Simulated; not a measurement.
**Excited configurations of Np⁸³⁺**

An exercise on one series of results from a longer session: the logs are not shown, and one member is left open.

Program: a radial shooting solver on a logarithmic mesh, Libxc functionals. Level of theory: Dirac Kohn-Sham, BLYP, spin-unpolarised, spherical densities, finite nucleus; open shells fill j = l - 1/2 first. These are calculated values, not measurements, unless marked.

### What is computed

- element: neptunium (Z = 93)
- charge: +83
- electrons: 10
- configuration: [Ne]
- nuclear rms radius: 5.7436 fm

Set-up of the first run:

The run's settings:

```text
Z 93
configuration [Ne]
relativity Dirac
functional b88,lyp
spin unpolarised
j_filling energy
nucleus finite rms 5.7436 fm
c 137.035999084
```

Among the steps run: Ground configuration: [Ne].

One table of the session follows, with a row left open; its other results are not shown here.

It belongs to the step «Ground configuration: [Ne]». Sizes of the orbitals, from the radial functions (bohr):

```
level      <r>  outermost maximum (interpolated)  90 % within
1s1/2        ?                                 ?            ?
2s1/2  0.05483                            0.0474       0.0866
2p1/2  0.04423                            0.0336       0.0748
2p3/2  0.05420                            0.0425       0.0878
```

Q: Estimate the row for 1s1/2 from the others.

**Answer.** <r>: 0.01343; outermost maximum (interpolated): 0.00797; 90 % within: 0.0249. In the column «<r>» it is the lowest.

Caveats from the session: Spin polarisation and multiplet splitting are left out, so open shells lie too high by an amount that depends on their filling.

Timing: 14 timed runs behind this took 0.03 to 0.23 s of wall time each (median 0.08 s), on one thread (processor not recorded).
